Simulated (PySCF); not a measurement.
**C3H5FGeO: core binding energies at several levels of theory**

Aim: compute the core binding energies of C3H5FGeO (`O=[C]1C[C@H](F)[GeH2]1`) at several levels, and see how far they spread and what each costs.

Programs: PySCF 2.14.0, with density-fitted response routines of our own. Each step states its level of theory. These are calculated values for one molecule in the gas phase, unless marked as measured. Atoms count from 0, in the outputs and in this text.

## 1. The molecule as given

11 atoms, charge 0, multiplicity 1; geometry from: GFN2-xTB. The atoms were then displaced at random by about 0.01 Å, so the start is not that level's minimum.

Bonds of the start (Å): O0–C1 1.20, C1–C2 1.52, C2–C3 1.56, C3–F4 1.39, C3–Ge5 2.00, Ge5–C1 2.05, C2–H6 1.07, C2–H7 1.08, C3–H8 1.11, Ge5–H9 1.50, Ge5–H10 1.52.

## 2. Optimising the geometry at PBE0-D3(BJ)/def2-SVP

What the job is given:

```
{"job": {"xc": "PBE0", "basis": "def2-SVP", "d3": "d3bj", "grid": 1, "shake": 0.01, "kind": "geom"}, "charge": 0, "multiplicity": 1}
O     -0.308270    -1.827820     1.771660
C     -0.139530    -1.010960     0.903400
C     -1.128790    -0.303100    -0.015440
C     -0.228480     0.863880    -0.540260
F     -0.333820     0.953320    -1.923360
Ge     1.455590     0.056650     0.173160
H     -2.029000    -0.025780     0.490210
H     -1.341380    -0.972970    -0.833040
H     -0.578320     1.838660    -0.130840
H      2.301920    -0.525310    -0.925000
H      2.368190     0.927610     1.013830
```

The run is started by

```console
> OMP_NUM_THREADS=1 python probes_run.py task.json out
```

One launch serves the whole session: the jobs run in the order shown.

The log of the run:

```text
step   0  E = -2368.28965893  max force = 0.037505
step   1  E = -2368.29065750  max force = 0.018452
step   2  E = -2368.29301182  max force = 0.010923
step   3  E = -2368.29401964  max force = 0.005114
step   4  E = -2368.29430134  max force = 0.002141
step   5  E = -2368.29446166  max force = 0.003523
step   6  E = -2368.29456429  max force = 0.003478
step   7  E = -2368.29461440  max force = 0.001492
step   8  E = -2368.29462839  max force = 0.000404
optimisation converged
```

Wall time 71 s (1 thread of Arm Neoverse V1, shared host); peak memory 0.55 GiB.

The steps of the relaxation:

```tsv
step	energy from step 0 (eV)	largest force component (eV/Å)
0	0.0000	1.9286
1	-0.0272	0.9488
2	-0.0912	0.5617
3	-0.1187	0.2630
4	-0.1263	0.1101
5	-0.1307	0.1812
6	-0.1335	0.1788
7	-0.1348	0.0767
8	-0.1352	0.0208
```

Distances of close pairs at the start and the end, largest changes first:

```tsv
bond	before (Å)	after (Å)	change (Å)
Ge5–H9	1.504	1.538	+0.034
C2–H6	1.069	1.103	+0.033
C2–C3	1.565	1.536	-0.029
C2–H7	1.078	1.106	+0.027
Ge5–H10	1.516	1.539	+0.023
C3–F4	1.390	1.372	-0.018
C1–Ge5	2.054	2.038	-0.016
C3–Ge5	1.999	2.012	+0.012
```

The end geometry stands in the next job.

```tsv
at the end point	value
point group (found at 0.08 Å tolerance)	C1
rotational constants (GHz, main isotopes)	3.035, 2.183, 1.347
dipole moment (D)	1.41
```

## 3. X-ray photoelectron lines: SCAN, X2C

What the job is given:

```
{"job": {"kind": "xps"}, "charge": 0, "multiplicity": 1}
O     -1.207168    -1.954249     1.086379
C     -0.583376    -1.091083     0.551127
C     -1.084756     0.048265    -0.343230
C      0.124689     0.993951    -0.372446
F      0.475477     1.367624    -1.644734
Ge     1.320953    -0.368297     0.499007
H     -2.041688     0.474172     0.001033
H     -1.248720    -0.355311    -1.359376
H     -0.035343     1.904039     0.227871
H      2.299587    -1.040018    -0.478806
H      2.017639    -0.004445     1.822176
```

With the program's defaults for keys left out, this is: delta-SCF UKS SCAN, pcX-2 on the ionised atom, pcseg-1 elsewhere, spin-free X2C.

The log of the run:

```text
ground state, core basis on atom 0 (O), 153 functions
  cycle   1  E = -2386.21675562  |g| = 8.80e-01
  cycle   2  E = -2384.90872797  |g| = 2.53e+00
  cycle   3  E = -2386.33931009  |g| = 2.99e-01
  cycle   4  E = -2386.35285950  |g| = 1.88e-01
  cycle   5  E = -2386.35884247  |g| = 3.53e-02
  cycle   6  E = -2386.35915046  |g| = 1.20e-02
  cycle   7  E = -2386.35918749  |g| = 4.00e-03
  cycle   8  E = -2386.35918877  |g| = 1.33e-03
  cycle   9  E = -2386.35919177  |g| = 3.34e-04
  E(ground) = -2386.49429469 Eh
hole in O 1s of atom 0
  cycle   1  E = -2365.73602363  |g| = 2.22e+00
  cycle   2  E = -2363.83950567  |g| = 2.61e+00
  cycle   3  E = -2365.87922789  |g| = 1.13e+00
  cycle   4  E = -2366.53094715  |g| = 3.80e-01
  cycle   5  E = -2366.57008509  |g| = 1.50e-01
  cycle   6  E = -2366.57752003  |g| = 5.01e-02
  cycle   7  E = -2366.57874864  |g| = 1.48e-02
  cycle   8  E = -2366.57885028  |g| = 5.21e-03
  cycle   9  E = -2366.57886370  |g| = 1.78e-03
  cycle  10  E = -2366.57886402  |g| = 1.12e-03
  cycle  11  E = -2366.57886647  |g| = 2.18e-04
  E(ion) = -2366.71530235 Eh   <S^2> = 0.7664   hole on atom = 1.000   binding energy = 538.214 eV
ground state, core basis on atom 1 (C), 153 functions
  cycle   1  E = -2386.33569185  |g| = 9.04e-02
  cycle   2  E = -2386.32976871  |g| = 1.87e-01
  cycle   3  E = -2386.33649629  |g| = 2.87e-02
  cycle   4  E = -2386.33664235  |g| = 8.38e-03
  cycle   5  E = -2386.33666365  |g| = 1.27e-03
  cycle   6  E = -2386.33666386  |g| = 4.72e-04
  E(ground) = -2386.47445521 Eh
hole in C 1s of atom 1
  cycle   1  E = -2374.98790359  |g| = 1.51e+00
  cycle   2  E = -2372.11533214  |g| = 2.63e+00
  cycle   3  E = -2374.96544783  |g| = 1.12e+00
  cycle   4  E = -2375.37095047  |g| = 7.04e-01
  cycle   5  E = -2375.51537220  |g| = 3.49e-01
  cycle   6  E = -2375.55718434  |g| = 1.17e-01
  cycle   7  E = -2375.56315209  |g| = 2.77e-02
  cycle   8  E = -2375.56359389  |g| = 1.53e-02
  cycle   9  E = -2375.56384029  |g| = 8.27e-03
  cycle  10  E = -2375.56402427  |g| = 5.91e-03
  cycle  11  E = -2375.56417742  |g| = 3.07e-03
  cycle  12  E = -2375.56419209  |g| = 1.45e-03
  cycle  13  E = -2375.56419470  |g| = 7.91e-04
  cycle  14  E = -2375.56419610  |g| = 4.09e-04
  E(ion) = -2375.70066275 Eh   <S^2> = 0.8441   hole on atom = 1.000   binding energy = 293.170 eV
ground state, core basis on atom 2 (C), 153 functions
  cycle   1  E = -2386.33163777  |g| = 5.95e-02
  cycle   2  E = -2386.33143919  |g| = 3.81e-02
  cycle   3  E = -2386.33126267  |g| = 4.87e-02
  cycle   4  E = -2386.33171149  |g| = 1.12e-02
  cycle   5  E = -2386.33173902  |g| = 1.00e-03
  cycle   6  E = -2386.33173779  |g| = 4.31e-04
  E(ground) = -2386.46946882 Eh
hole in C 1s of atom 2
  cycle   1  E = -2375.05546075  |g| = 1.51e+00
  cycle   2  E = -2373.73549992  |g| = 2.24e+00
  cycle   3  E = -2375.40957676  |g| = 7.33e-01
  cycle   4  E = -2375.47474284  |g| = 6.25e-01
  cycle   5  E = -2375.62546654  |g| = 1.10e-01
  cycle   6  E = -2375.62876931  |g| = 6.67e-02
  cycle   7  E = -2375.63028515  |g| = 9.69e-03
  cycle   8  E = -2375.63032226  |g| = 5.50e-03
  cycle   9  E = -2375.63034213  |g| = 1.85e-03
  cycle  10  E = -2375.63034618  |g| = 9.61e-04
  cycle  11  E = -2375.63034278  |g| = 3.26e-04
  E(ion) = -2375.76708257 Eh   <S^2> = 0.7706   hole on atom = 1.000   binding energy = 291.227 eV
ground state, core basis on atom 3 (C), 153 functions
  cycle   1  E = -2386.33636158  |g| = 5.82e-02
  cycle   2  E = -2386.33633302  |g| = 2.25e-02
  cycle   3  E = -2386.33630832  |g| = 2.61e-02
  cycle   4  E = -2386.33643590  |g| = 3.24e-03
  cycle   5  E = -2386.33643554  |g| = 7.51e-04
  cycle   6  E = -2386.33643389  |g| = 3.35e-04
  E(ground) = -2386.47341413 Eh
hole in C 1s of atom 3
  cycle   1  E = -2374.99910672  |g| = 1.51e+00
  cycle   2  E = -2371.42166985  |g| = 2.85e+00
  cycle   3  E = -2372.22553707  |g| = 2.19e+00
  cycle   4  E = -2375.43908111  |g| = 6.05e-01
  cycle   5  E = -2375.42773313  |g| = 6.14e-01
  cycle   6  E = -2375.56179609  |g| = 2.01e-01
  cycle   7  E = -2375.57773503  |g| = 2.70e-02
  cycle   8  E = -2375.57800772  |g| = 1.59e-02
  cycle   9  E = -2375.57814981  |g| = 3.50e-03
  cycle  10  E = -2375.57815707  |g| = 1.77e-03
  cycle  11  E = -2375.57815914  |g| = 7.41e-04
  cycle  12  E = -2375.57815954  |g| = 3.82e-04
  E(ion) = -2375.71601712 Eh   <S^2> = 0.7742   hole on atom = 1.000   binding energy = 292.724 eV
ground state, core basis on atom 4 (F), 153 functions
  cycle   1  E = -2386.37568283  |g| = 1.17e-01
  cycle   2  E = -2386.37527213  |g| = 6.49e-02
  cycle   3  E = -2386.37524438  |g| = 6.75e-02
  cycle   4  E = -2386.37587419  |g| = 6.00e-03
  cycle   5  E = -2386.37588279  |g| = 1.65e-03
  cycle   6  E = -2386.37588132  |g| = 4.91e-04
  E(ground) = -2386.51491465 Eh
hole in F 1s of atom 4
  cycle   1  E = -2360.02283857  |g| = 2.58e+00
  cycle   2  E = -2358.19718066  |g| = 2.69e+00
  cycle   3  E = -2358.04432443  |g| = 1.95e+00
  cycle   4  E = -2360.80475448  |g| = 4.51e-01
  cycle   5  E = -2360.87545479  |g| = 2.69e-01
  cycle   6  E = -2360.91410120  |g| = 1.13e-01
  cycle   7  E = -2360.91868662  |g| = 5.12e-02
  cycle   8  E = -2360.91976327  |g| = 1.19e-02
  cycle   9  E = -2360.91982053  |g| = 3.48e-03
  cycle  10  E = -2360.91982800  |g| = 8.48e-04
  cycle  11  E = -2360.91982881  |g| = 3.73e-04
  E(ion) = -2361.06515146 Eh   <S^2> = 0.7570   hole on atom = 1.000   binding energy = 692.523 eV
```

Wall time 41 s (1 thread of Arm Neoverse V1, shared host); peak memory 0.53 GiB.

The holes in one table. −ε is the ground-state orbital energy:

```tsv
hole	stands for	environment	ΔSCF (eV)	−ε (eV)	⟨S²⟩
O1s on O0	O0	carbonyl oxygen	538.21	517.2	0.766
C1s on C1	C1	carbonyl carbon	293.17	276.4	0.844
C1s on C2	C2	sp3 CH2 α to a carbonyl	291.23	274.5	0.771
C1s on C3	C3	sp3 CH bonded to F and Ge	292.72	276.1	0.774
F1s on F4	F4	fluorine on an sp3 carbon	692.52	666.7	0.757
```

## 4. X-ray photoelectron lines: B3LYP, X2C

The job, as its differences from that of step 3:

```diff
@@ -1,2 +1,2 @@
-{"job": {"kind": "xps"}, "charge": 0, "multiplicity": 1}
+{"job": {"kind": "xps", "xc": "B3LYP"}, "charge": 0, "multiplicity": 1}
 O     -1.207168    -1.954249     1.086379
```

With the program's defaults for keys left out, this is: delta-SCF UKS B3LYP, pcX-2 on the ionised atom, pcseg-1 elsewhere, spin-free X2C.

The log of the run:

```text
ground state, core basis on atom 0 (O), 153 functions
  cycle   1  E = -2386.39930041  |g| = 9.00e-01
  cycle   2  E = -2385.57933353  |g| = 2.19e+00
  cycle   3  E = -2386.54164763  |g| = 2.11e-01
  cycle   4  E = -2386.54790437  |g| = 1.31e-01
  cycle   5  E = -2386.55075340  |g| = 1.97e-02
  cycle   6  E = -2386.55083109  |g| = 7.72e-03
  cycle   7  E = -2386.55084255  |g| = 1.99e-03
  cycle   8  E = -2386.55084538  |g| = 6.20e-04
  cycle   9  E = -2386.55084367  |g| = 1.60e-04
  E(ground) = -2386.55469575 Eh
hole in O 1s of atom 0
  cycle   1  E = -2365.94014118  |g| = 2.23e+00
  cycle   2  E = -2364.28007090  |g| = 2.54e+00
  cycle   3  E = -2366.24909311  |g| = 9.76e-01
  cycle   4  E = -2366.73872040  |g| = 3.30e-01
  cycle   5  E = -2366.77325112  |g| = 1.11e-01
  cycle   6  E = -2366.77736435  |g| = 2.63e-02
  cycle   7  E = -2366.77769928  |g| = 8.93e-03
  cycle   8  E = -2366.77773973  |g| = 3.06e-03
  cycle   9  E = -2366.77774309  |g| = 9.00e-04
  cycle  10  E = -2366.77774486  |g| = 4.18e-04
  E(ion) = -2366.78158212 Eh   <S^2> = 0.7589   hole on atom = 1.000   binding energy = 538.054 eV
ground state, core basis on atom 1 (C), 153 functions
  cycle   1  E = -2386.52838769  |g| = 7.24e-02
  cycle   2  E = -2386.52556983  |g| = 1.36e-01
  cycle   3  E = -2386.52901159  |g| = 1.56e-02
  cycle   4  E = -2386.52905173  |g| = 5.28e-03
  cycle   5  E = -2386.52905583  |g| = 2.53e-04
  E(ground) = -2386.53292471 Eh
hole in C 1s of atom 1
  cycle   1  E = -2375.18454987  |g| = 1.51e+00
  cycle   2  E = -2372.65213006  |g| = 2.51e+00
  cycle   3  E = -2375.29659091  |g| = 9.66e-01
  cycle   4  E = -2375.61545313  |g| = 6.04e-01
  cycle   5  E = -2375.73077811  |g| = 2.37e-01
  cycle   6  E = -2375.74939438  |g| = 7.56e-02
  cycle   7  E = -2375.75175986  |g| = 1.52e-02
  cycle   8  E = -2375.75187267  |g| = 7.70e-03
  cycle   9  E = -2375.75192876  |g| = 3.27e-03
  cycle  10  E = -2375.75196200  |g| = 1.99e-03
  cycle  11  E = -2375.75197854  |g| = 9.45e-04
  cycle  12  E = -2375.75198037  |g| = 3.34e-04
  E(ion) = -2375.75589407 Eh   <S^2> = 0.7816   hole on atom = 1.000   binding energy = 293.258 eV
ground state, core basis on atom 2 (C), 153 functions
  cycle   1  E = -2386.52405454  |g| = 4.46e-02
  cycle   2  E = -2386.52398593  |g| = 2.76e-02
  cycle   3  E = -2386.52403688  |g| = 2.32e-02
  cycle   4  E = -2386.52412947  |g| = 7.84e-03
  cycle   5  E = -2386.52414155  |g| = 8.70e-04
  cycle   6  E = -2386.52414084  |g| = 1.93e-04
  E(ground) = -2386.52793756 Eh
hole in C 1s of atom 2
  cycle   1  E = -2375.25318765  |g| = 1.52e+00
  cycle   2  E = -2374.26892347  |g| = 2.08e+00
  cycle   3  E = -2375.68528186  |g| = 5.85e-01
  cycle   4  E = -2375.72523872  |g| = 5.00e-01
  cycle   5  E = -2375.81817645  |g| = 6.08e-02
  cycle   6  E = -2375.81925374  |g| = 3.45e-02
  cycle   7  E = -2375.81963854  |g| = 4.32e-03
  cycle   8  E = -2375.81964957  |g| = 1.73e-03
  cycle   9  E = -2375.81965001  |g| = 7.39e-04
  cycle  10  E = -2375.81965105  |g| = 3.49e-04
  E(ion) = -2375.82343536 Eh   <S^2> = 0.7609   hole on atom = 1.000   binding energy = 291.284 eV
ground state, core basis on atom 3 (C), 153 functions
  cycle   1  E = -2386.52815548  |g| = 4.76e-02
  cycle   2  E = -2386.52801700  |g| = 3.74e-02
  cycle   3  E = -2386.52823100  |g| = 1.83e-02
  cycle   4  E = -2386.52829131  |g| = 4.56e-03
  cycle   5  E = -2386.52829511  |g| = 9.69e-04
  cycle   6  E = -2386.52829559  |g| = 2.41e-04
  E(ground) = -2386.53190488 Eh
hole in C 1s of atom 3
  cycle   1  E = -2375.19703868  |g| = 1.52e+00
  cycle   2  E = -2371.88756848  |g| = 2.79e+00
  cycle   3  E = -2375.31629315  |g| = 1.03e+00
  cycle   4  E = -2375.70503312  |g| = 4.14e-01
  cycle   5  E = -2375.75789160  |g| = 1.78e-01
  cycle   6  E = -2375.76620208  |g| = 1.07e-01
  cycle   7  E = -2375.77074007  |g| = 1.47e-02
  cycle   8  E = -2375.77081208  |g| = 5.59e-03
  cycle   9  E = -2375.77083088  |g| = 1.25e-03
  cycle  10  E = -2375.77083144  |g| = 5.53e-04
  cycle  11  E = -2375.77083328  |g| = 1.65e-04
  E(ion) = -2375.77440826 Eh   <S^2> = 0.7626   hole on atom = 1.000   binding energy = 292.726 eV
ground state, core basis on atom 4 (F), 153 functions
  cycle   1  E = -2386.57372160  |g| = 8.57e-02
  cycle   2  E = -2386.57335502  |g| = 6.30e-02
  cycle   3  E = -2386.57373606  |g| = 3.90e-02
  cycle   4  E = -2386.57396597  |g| = 3.23e-03
  cycle   5  E = -2386.57396770  |g| = 1.34e-03
  cycle   6  E = -2386.57396792  |g| = 1.55e-04
  E(ground) = -2386.57768570 Eh
hole in F 1s of atom 4
  cycle   1  E = -2360.23154110  |g| = 2.60e+00
  cycle   2  E = -2358.53800533  |g| = 2.67e+00
  cycle   3  E = -2359.97919687  |g| = 1.47e+00
  cycle   4  E = -2361.08889707  |g| = 3.75e-01
  cycle   5  E = -2361.09589493  |g| = 3.18e-01
  cycle   6  E = -2361.13358069  |g| = 8.38e-02
  cycle   7  E = -2361.13650366  |g| = 1.47e-02
  cycle   8  E = -2361.13660095  |g| = 4.33e-03
  cycle   9  E = -2361.13661033  |g| = 1.05e-03
  cycle  10  E = -2361.13661045  |g| = 2.67e-04
  E(ion) = -2361.14021944 Eh   <S^2> = 0.7548   hole on atom = 1.000   binding energy = 692.189 eV
```

It took 58 s on 1 thread of Arm Neoverse V1, shared host; peak memory 0.63 GiB.

Binding energies by hole, beside the orbital energy of the ground state; the difference holds orbital relaxation and, for a density functional, its self-interaction error:

```tsv
hole	stands for	environment	ΔSCF (eV)	−ε (eV)	⟨S²⟩
O1s on O0	O0	carbonyl oxygen	538.05	521.4	0.759
C1s on C1	C1	carbonyl carbon	293.26	279.8	0.782
C1s on C2	C2	sp3 CH2 α to a carbonyl	291.28	277.8	0.761
C1s on C3	C3	sp3 CH bonded to F and Ge	292.73	279.4	0.763
F1s on F4	F4	fluorine on an sp3 carbon	692.19	672.1	0.755
```

## 5. X-ray photoelectron lines: PBE0, X2C

The job, as its differences from that of step 4:

```diff
@@ -1,2 +1,2 @@
-{"job": {"kind": "xps", "xc": "B3LYP"}, "charge": 0, "multiplicity": 1}
+{"job": {"kind": "xps", "xc": "PBE0"}, "charge": 0, "multiplicity": 1}
 O     -1.207168    -1.954249     1.086379
```

Method: delta-SCF UKS PBE0, pcX-2 on the ionised atom, pcseg-1 elsewhere, spin-free X2C.

The log of the run:

```text
ground state, core basis on atom 0 (O), 153 functions
  cycle   1  E = -2385.78176702  |g| = 8.42e-01
  cycle   2  E = -2385.20554420  |g| = 1.90e+00
  cycle   3  E = -2385.91214836  |g| = 1.67e-01
  cycle   4  E = -2385.91620535  |g| = 9.67e-02
  cycle   5  E = -2385.91776923  |g| = 1.48e-02
  cycle   6  E = -2385.91781208  |g| = 5.92e-03
  cycle   7  E = -2385.91781851  |g| = 1.46e-03
  cycle   8  E = -2385.91782102  |g| = 4.13e-04
  E(ground) = -2385.92087114 Eh
hole in O 1s of atom 0
  cycle   1  E = -2365.32354971  |g| = 2.23e+00
  cycle   2  E = -2363.86380607  |g| = 2.43e+00
  cycle   3  E = -2365.69225717  |g| = 9.20e-01
  cycle   4  E = -2366.13245290  |g| = 2.92e-01
  cycle   5  E = -2366.16001783  |g| = 9.98e-02
  cycle   6  E = -2366.16338574  |g| = 2.16e-02
  cycle   7  E = -2366.16361816  |g| = 7.78e-03
  cycle   8  E = -2366.16364910  |g| = 2.78e-03
  cycle   9  E = -2366.16365214  |g| = 8.54e-04
  cycle  10  E = -2366.16365408  |g| = 4.36e-04
  E(ion) = -2366.16670037 Eh   <S^2> = 0.7605   hole on atom = 1.000   binding energy = 537.538 eV
ground state, core basis on atom 1 (C), 153 functions
  cycle   1  E = -2385.89590121  |g| = 8.79e-02
  cycle   2  E = -2385.89302959  |g| = 1.40e-01
  cycle   3  E = -2385.89662838  |g| = 2.34e-02
  cycle   4  E = -2385.89672822  |g| = 3.58e-03
  cycle   5  E = -2385.89673171  |g| = 2.68e-04
  E(ground) = -2385.89984027 Eh
hole in C 1s of atom 1
  cycle   1  E = -2374.57151697  |g| = 1.51e+00
  cycle   2  E = -2372.25043555  |g| = 2.40e+00
  cycle   3  E = -2374.71181179  |g| = 9.27e-01
  cycle   4  E = -2375.02413366  |g| = 5.50e-01
  cycle   5  E = -2375.12080066  |g| = 2.14e-01
  cycle   6  E = -2375.13657082  |g| = 6.52e-02
  cycle   7  E = -2375.13835346  |g| = 1.44e-02
  cycle   8  E = -2375.13849757  |g| = 7.96e-03
  cycle   9  E = -2375.13859154  |g| = 4.30e-03
  cycle  10  E = -2375.13866991  |g| = 2.58e-03
  cycle  11  E = -2375.13870438  |g| = 1.10e-03
  cycle  12  E = -2375.13870721  |g| = 3.77e-04
  E(ion) = -2375.14187078 Eh   <S^2> = 0.8007   hole on atom = 1.000   binding energy = 292.739 eV
ground state, core basis on atom 2 (C), 153 functions
  cycle   1  E = -2385.89172548  |g| = 6.05e-02
  cycle   2  E = -2385.89170267  |g| = 2.39e-02
  cycle   3  E = -2385.89172035  |g| = 2.28e-02
  cycle   4  E = -2385.89182038  |g| = 6.22e-03
  cycle   5  E = -2385.89182919  |g| = 7.10e-04
  cycle   6  E = -2385.89182937  |g| = 1.79e-04
  E(ground) = -2385.89486134 Eh
hole in C 1s of atom 2
  cycle   1  E = -2374.64150447  |g| = 1.52e+00
  cycle   2  E = -2373.87129071  |g| = 1.92e+00
  cycle   3  E = -2375.09161885  |g| = 5.40e-01
  cycle   4  E = -2375.13603350  |g| = 4.32e-01
  cycle   5  E = -2375.20552709  |g| = 5.02e-02
  cycle   6  E = -2375.20630496  |g| = 2.70e-02
  cycle   7  E = -2375.20654625  |g| = 3.63e-03
  cycle   8  E = -2375.20655358  |g| = 1.59e-03
  cycle   9  E = -2375.20655711  |g| = 7.62e-04
  cycle  10  E = -2375.20655554  |g| = 3.16e-04
  E(ion) = -2375.20958378 Eh   <S^2> = 0.7643   hole on atom = 1.000   binding energy = 290.761 eV
ground state, core basis on atom 3 (C), 153 functions
  cycle   1  E = -2385.89596969  |g| = 6.27e-02
  cycle   2  E = -2385.89588920  |g| = 3.38e-02
  cycle   3  E = -2385.89600782  |g| = 2.47e-02
  cycle   4  E = -2385.89612151  |g| = 5.89e-03
  cycle   5  E = -2385.89612958  |g| = 8.54e-04
  cycle   6  E = -2385.89613006  |g| = 2.10e-04
  E(ground) = -2385.89898192 Eh
hole in C 1s of atom 3
  cycle   1  E = -2374.58387957  |g| = 1.52e+00
  cycle   2  E = -2371.51805592  |g| = 2.67e+00
  cycle   3  E = -2374.73295735  |g| = 9.89e-01
  cycle   4  E = -2375.10013208  |g| = 3.78e-01
  cycle   5  E = -2375.14578999  |g| = 1.63e-01
  cycle   6  E = -2375.15319487  |g| = 9.14e-02
  cycle   7  E = -2375.15650660  |g| = 1.31e-02
  cycle   8  E = -2375.15656483  |g| = 5.32e-03
  cycle   9  E = -2375.15658256  |g| = 1.28e-03
  cycle  10  E = -2375.15658449  |g| = 6.33e-04
  cycle  11  E = -2375.15658398  |g| = 1.67e-04
  E(ion) = -2375.15940793 Eh   <S^2> = 0.7670   hole on atom = 1.000   binding energy = 292.239 eV
ground state, core basis on atom 4 (F), 153 functions
  cycle   1  E = -2385.94059710  |g| = 1.12e-01
  cycle   2  E = -2385.94030811  |g| = 5.90e-02
  cycle   3  E = -2385.94046960  |g| = 5.04e-02
  cycle   4  E = -2385.94086948  |g| = 3.34e-03
  cycle   5  E = -2385.94087099  |g| = 1.29e-03
  cycle   6  E = -2385.94087117  |g| = 1.92e-04
  E(ground) = -2385.94384622 Eh
hole in F 1s of atom 4
  cycle   1  E = -2359.61635847  |g| = 2.60e+00
  cycle   2  E = -2358.07939324  |g| = 2.57e+00
  cycle   3  E = -2359.56434187  |g| = 1.35e+00
  cycle   4  E = -2360.48095740  |g| = 3.59e-01
  cycle   5  E = -2360.48957632  |g| = 2.94e-01
  cycle   6  E = -2360.52264348  |g| = 6.53e-02
  cycle   7  E = -2360.52438048  |g| = 1.08e-02
  cycle   8  E = -2360.52443186  |g| = 3.57e-03
  cycle   9  E = -2360.52443827  |g| = 7.26e-04
  cycle  10  E = -2360.52443722  |g| = 2.52e-04
  E(ion) = -2360.52731518 Eh   <S^2> = 0.7555   hole on atom = 1.000   binding energy = 691.619 eV
```

It took 56 s on 1 thread of Arm Neoverse V1, shared host; peak memory 0.63 GiB.

The holes in one table. −ε is the ground-state orbital energy:

```tsv
hole	stands for	environment	ΔSCF (eV)	−ε (eV)	⟨S²⟩
O1s on O0	O0	carbonyl oxygen	537.54	523.6	0.761
C1s on C1	C1	carbonyl carbon	292.74	281.2	0.801
C1s on C2	C2	sp3 CH2 α to a carbonyl	290.76	279.2	0.764
C1s on C3	C3	sp3 CH bonded to F and Ge	292.24	280.9	0.767
F1s on F4	F4	fluorine on an sp3 carbon	691.62	674.5	0.755
```

[end of part 1 of 3]
